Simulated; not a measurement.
# SO4: a trial structure relaxed

Where does SO4 go from the start given, ScAg4 type (I4/m, No. 87)?

Method: DFT PBE, scalar-relativistic, plane waves, PAW.

1 further run of the same task is left out (set aside as unsound or not needed).

### Step 1. Starting point

The structure is tetragonal, space group I4/m (No. 87). The conventional cell has a = 6.349 Å, b = 6.349 Å, c = 3.929 Å, α = 90.00°, β = 90.00°, γ = 90.00°. S (site symmetry 4/m) is surrounded by 12 O at 2.81 to 2.84 Å. Around O (site symmetry m) lie 9 O at 2.81 to 2.84 Å and 3 S at 2.81 to 2.84 Å.

Structure file:

```cif
data_structure
_symmetry_space_group_name_H-M 'P 1'
_symmetry_Int_Tables_number 1
_cell_length_a 4.9005
_cell_length_b 4.9005
_cell_length_c 4.9005
_cell_angle_alpha 99.249
_cell_angle_beta 99.249
_cell_angle_gamma 132.729
_cell_volume 79.20
loop_
_atom_site_label
_atom_site_type_symbol
_atom_site_fract_x
_atom_site_fract_y
_atom_site_fract_z
_atom_site_occupancy
S1 S 0.00000 0.00000 0.00000 1
O1 O 0.60000 0.20000 0.80000 1
O2 O 0.80000 0.60000 0.40000 1
O3 O 0.40000 0.80000 0.20000 1
O4 O 0.20000 0.40000 0.60000 1
```

### Step 2. Probe: one point at the start

File input.yaml:

```yaml
crystal:
  lattice:
    - [-3.1745009545, 3.1745009545, 1.9646751724]
    - [3.1745009545, -3.1745009545, 1.9646751724]
    - [3.1745009545, 3.1745009545, -1.9646751724]
  atoms:
    - { symbol: S, position: [0.0, 0.0, 0.0] }
    - { symbol: O, position: [0.6, 0.2, 0.8] }
    - { symbol: O, position: [0.8, 0.6, 0.4] }
    - { symbol: O, position: [0.4, 0.8, 0.2] }
    - { symbol: O, position: [0.2, 0.4, 0.6] }
basis:
  ecutwfc: 420
kpoints:
  mp_grid: { grid: [6, 6, 6] }
hamiltonian:
  xc: pbe
scf:
  occupations: { method: gaussian, width: 0.1 }
  lower_state_search: "off"
output:
  forces: true
  stress: true
  eigenvalues: true
```

Started as:

```bash
$ dft run input.yaml --threads 1 --pin off --max-ram 2560MiB --backend cpu --events-out ev --progress --plain --runs-dir out
```

Log, shortened:

```text
[...]
SCF converged after 7 iterations
Free energy (F): -3148.273705 eV
[...]
E sigma→0 (E₀):  -3148.239820 eV
Entropy (-TS):   -0.067771 eV (-13.554 meV/atom)
Fermi energy:    -0.032278 eV
[...]
--- Forces (eV/Å), atoms counted from 1 ---
  atom   1  S      0.00000000     0.00000000     0.00000000
  atom   2  O      0.46111376     0.15316344     0.00000000
  atom   3  O      0.15316344    -0.46111376     0.00000000
  atom   4  O     -0.46111376    -0.15316344     0.00000000
  atom   5  O     -0.15316344     0.46111376     0.00000000
[...]
--- Stress (GPa, compression-positive) ---
      -20.947725       0.000001       0.000000
       -0.000001     -20.947725       0.000000
        0.000000       0.000000     -21.531126
  P = ⅓ Tr σ = -21.1422 GPa (-211.422 kbar)
--- Band table (eV; the first three rows and the last of 36) ---
  k-point 0: bands = ["-16.6695", "-15.4146", "-15.4138", "-15.4138", "-11.5185", "-2.5360", "-2.5360", "-1.9022", "-1.7442", "-1.3824", "-1.0869", "-1.0869", "-0.9637", "-0.4209", "-0.3719", "-0.1143", "-0.1143", "1.0602", "1.0904", "1.0904"]
[...]
```

Wall time 1.3 s (1 thread of Intel Xeon 6975P-C (Granite Rapids), shared host); peak memory 0.37 GiB.

From the probe: pressure -21.1 GPa, largest force 0.49 eV/Å, gap on this mesh none (metal). With stress or forces this large, a rough relaxation on a coarse mesh goes ahead of the careful one.

[end of part 1 of 4]
